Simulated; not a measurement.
# CsIr3Pt: what a guessed cell relaxes into, part 2 of 2

Aim: relax a trial structure of CsIr3Pt and see where it ends.

DFT PBE, scalar-relativistic, plane waves, PAW.

**4. Relaxation on the finer mesh**

The end of the coarse run is made exact in the group found at a tolerance of 0.06 Å and reduced to its primitive cell.

File input.yaml:

```yaml
crystal:
  lattice:
    - [4.959829491, 0.0, 0.0]
    - [0.0, 4.959829491, 0.0]
    - [0.0, 0.0, 4.959829491]
  atoms:
    - { symbol: Cs, position: [0.0, 0.0, 0.0] }
    - { symbol: Ir, position: [0.0, 0.5, 0.5] }
    - { symbol: Ir, position: [0.5, 0.0, 0.5] }
    - { symbol: Ir, position: [0.5, 0.5, 0.0] }
    - { symbol: Pt, position: [0.5, 0.5, 0.5] }
basis:
  ecutwfc: 420
kpoints:
  mp_grid: { grid: [8, 8, 8] }
hamiltonian:
  xc: pbe
scf:
  occupations: { method: gaussian, width: 0.1 }
output:
  forces: true
  stress: true
  eigenvalues: true
relax:
  adjacent_minimum: "off"
  f_tol: 0.01
  max_steps: 80
  cell: { stress_tol: 0.05 }
```

Run with:

```
> dft run input.yaml --threads 1 --pin off --max-ram 2048MiB --backend cpu --events-out ev --progress --plain --runs-dir out
```

Standard output (excerpt; [...] marks lines left out):

```text
Warning: RAYON_NUM_THREADS=1 ignored (pool sized by the plan → 1); use --threads N
[...]
Pseudopotentials: kind: paw
Pseudopotential: Cs, paw, valence charge 9, recommended cutoff 420 eV (normal), Cs.paw
Pseudopotential: Ir, paw, valence charge 17, recommended cutoff 420 eV (normal), Ir.paw
Pseudopotential: Pt, paw, valence charge 18, recommended cutoff 420 eV (normal), Pt.paw
Functional definition: PBE
[...]
Crystal: 5 atoms, lattice volume = 122.011 Å³
Basis set: ecut = 420 eV, 2373 PW (Γ), exchange–correlation on 72×72×72 points (8 copies of the dense FFT grid, shifted against one another)
Bands: 47, of which v1, the nominal top of the filled ones, is band 39 counted from 1 (38 counted from 0)
Symmetry: 48 space group operations
Space group: Pm-3m (ITA 221), of the structure as read, at distance tolerance 5.0e-5 Å
k-points: 35 of 512
[...]
  atom   5  Pt     0.00000000     0.00000000     0.00000000
[...]
--- Stress (GPa, compression-positive) ---
        0.018035      -0.000000       0.000000
       -0.000000       0.018035       0.000000
        0.000000       0.000000       0.018035
  P = ⅓ Tr σ = 0.0180 GPa (0.180 kbar)
--- Band table (eV; the first three rows and the last of 35) ---
[...]
--- Relaxed structure (1 steps of the walk, 1 accepted, 1 SCFs on fresh bases) ---
  F+E_penalty+E_count = -53991.00281865 eV   max|allowed force component| = 5.688e-28 eV/Å   (the final SCF, on the basis selected at the relaxed cell)
  cell:  # Å, volume = 122.0114 Å³
    - [4.959829491, 0.0, 0.0]
    - [0.0, 4.959829491, 0.0]
    - [0.0, 0.0, 4.959829491]
  atoms:
    - { symbol: Cs, position: [0.0, 0.0, 0.0] }
    - { symbol: Ir, position: [0.0, 0.49999999999999994, 0.49999999999999994] }
    - { symbol: Ir, position: [0.49999999999999994, 0.0, 0.49999999999999994] }
    - { symbol: Ir, position: [0.49999999999999994, 0.49999999999999994, 0.0] }
    - { symbol: Pt, position: [0.49999999999999994, 0.49999999999999994, 0.49999999999999994] }
```

It took 22 s on 1 thread of Intel Xeon Platinum 8259CL at 2.50GHz (Skylake/Cascade Lake), shared host; peak memory 0.56 GiB.

Relaxation path:

```csv
step,energy from step 1 (eV/cell),largest force component (eV/Å),pressure (GPa),volume (Å³)
1,0.0000,0.0000,0.02,122.01
2,0.0000,0.0000,0.02,122.01
```

Step 1 is the start. Step 2 repeats the geometry before it on a plane-wave basis chosen anew for that cell, so its energy need not be comparable with the rows above.

|  | before | after | change |
| --- | --- | --- | --- |
| a (Å) | 4.960 | 4.960 | 0.0 % |
| b (Å) | 4.960 | 4.960 | 0.0 % |
| c (Å) | 4.960 | 4.960 | 0.0 % |
| volume (Å³/atom) | 24.40 | 24.40 | 0.0 % |
| shortest distance (Å) | 2.480 | 2.480 | 0.0 % |
| space group (0.01 Å) | Pm-3m | Pm-3m | same |

The run keeps the 48 symmetry operations of the start, so it could not have lowered the symmetry.

**5. The same system, input altered**

Edit input.yaml of step 4 so:

```diff
@@ -18,11 +18,7 @@
 scf:
-  occupations: { method: gaussian, width: 0.1 }
+  occupations: { method: fixed }
+  max_iter: 60
 output:
   forces: true
+  eigenvalues: true
   stress: true
-  eigenvalues: true
-relax:
-  adjacent_minimum: "off"
-  f_tol: 0.01
-  max_steps: 80
-  cell: { stress_tol: 0.05 }
```

Run with:

```
> dft run input.yaml --threads 1 --pin off --max-ram 2048MiB --backend cpu --events-out ev --progress --plain --runs-dir out
```

Standard output (excerpt; [...] marks lines left out):

```text
Warning: RAYON_NUM_THREADS=1 ignored (pool sized by the plan → 1); use --threads N
[...]
Pseudopotentials: kind: paw
Pseudopotential: Cs, paw, valence charge 9, recommended cutoff 420 eV (normal), Cs.paw
Pseudopotential: Ir, paw, valence charge 17, recommended cutoff 420 eV (normal), Ir.paw
Pseudopotential: Pt, paw, valence charge 18, recommended cutoff 420 eV (normal), Pt.paw
Functional definition: PBE
[...]
Crystal: 5 atoms, lattice volume = 122.011 Å³
Basis set: ecut = 420 eV, 2373 PW (Γ), exchange–correlation on 72×72×72 points (8 copies of the dense FFT grid, shifted against one another)
Bands: 47, of which v1, the nominal top of the filled ones, is band 39 counted from 1 (38 counted from 0)
Symmetry: 48 space group operations
Space group: Pm-3m (ITA 221), of the structure as read, at distance tolerance 5.0e-5 Å
k-points: 35 of 512
[...]
SCF iter   1: F=—  HF=-53990.786897 eV  |F-HF|=—  |Δ(HF+E_count)|=         —  Δρ=1.73e-2  dr2=3.81e-1  ethr=1.77e-3  ⟨swp⟩=4.0  Hψ=5156  notcnv=0  defer=177
[...]
SCF iter   9: F=-53990.732404 eV  HF=-53990.732404 eV  |F-HF|=5.09e-10  |Δ(HF+E_count)|=   2.44e-8  Δρ=1.02e-6  dr2=1.01e-9  ethr=1.28e-10  ⟨swp⟩=10.1  Hψ=6989  notcnv=0
WARN: a fill by count may have filled part of one level: at k-index 4 the highest filled band, 12.865117 eV, and the lowest empty band, 12.865117 eV, stand 0.000e0 eV apart, within the solve's uncertainty, 3.162e-4 eV. If they are one level, whatever splits it, however little, can move [...]
SCF converged after 9 iterations
Free energy (F): -53990.732404 eV
[...]
E sigma→0 (E₀):  -53990.732404 eV
Fermi energy:    13.087541 eV
[...]
--- Forces (eV/Å), atoms counted from 1 ---
  atom   1  Cs     0.00000000     0.00000000     0.00000000
  atom   2  Ir     0.00000000     0.00000000     0.00000000
  atom   3  Ir     0.00000000    -0.00000000     0.00000000
  atom   4  Ir    -0.00000000    -0.00000000     0.00000000
  atom   5  Pt     0.00000000     0.00000000     0.00000000
[...]
--- Stress (GPa, compression-positive) ---
        0.672913      -0.000000       0.000000
        0.000000       0.672913       0.000000
        0.000000       0.000000       0.672913
  P = ⅓ Tr σ = 0.6729 GPa (6.729 kbar)
--- Band table (eV; the first three rows and the last of 35) ---
[...]
```

It took 12 s on 1 thread of Intel Xeon Platinum 8259CL at 2.50GHz (Skylake/Cascade Lake), shared host; peak memory 0.54 GiB.

**6. Checking the result**

The program finished normally, with warnings (band overlap at count, metallic iterate, unresolved pair at count). Its log warns: «a fill by count may have filled part of one level: at k-index 4 the highest filled band, 12.865117 eV, and the lowest empty band, 12.865117 eV, stand 0.000e0 eV apart ...»

In the input, scf.occupations.method is fixed; scf.occupations.width is missing. What could go wrong: fixed occupations where they can't hold. It still converged here, which does not make the setting sound.

The way back: set scf.occupations.method to gaussian and scf.occupations.width to 0.1.

```
    run     ending         energy change  pressure (GPa)  gap (eV)  force (eV/Å)  cycles  time
 step 4  converged                     0             0.0      0.00          0.00       -  22 s
altered  converged  +46.2 meV/atom (σ→0)             0.7      0.00          0.00       9  12 s
```

Changing the smearing moves the energy by +46.2 meV/atom (σ→0 values), and the pressure goes from 0.0 to 0.7 GPa.

**7. Outcome**

The summary covers parts 1 to 2. Changes of volume or cell count from the first structure of part 1.

| quantity | value |
| --- | --- |
| symmetry at the end (tolerance 0.05 Å) | space group Pm-3m (No. 221) |
| conventional cell | a = 4.960 Å, b = 4.960 Å, c = 4.960 Å, α = 90.00°, β = 90.00°, γ = 90.00° |
| volume | 24.40 Å³/atom |
| energy over the elements | +1.75 eV/atom |
| gap on the mesh | none (metal) |

What this shows: The space group Pm-3m (No. 221) is kept, and the volume per atom grows by 24.2 % from the first guess. The formation energy is positive, so the separate elements lie lower. No finished test with a distortion of lower symmetry is shown, so the end may be a saddle point. Spin-orbit coupling is left out for Ir, Pt.
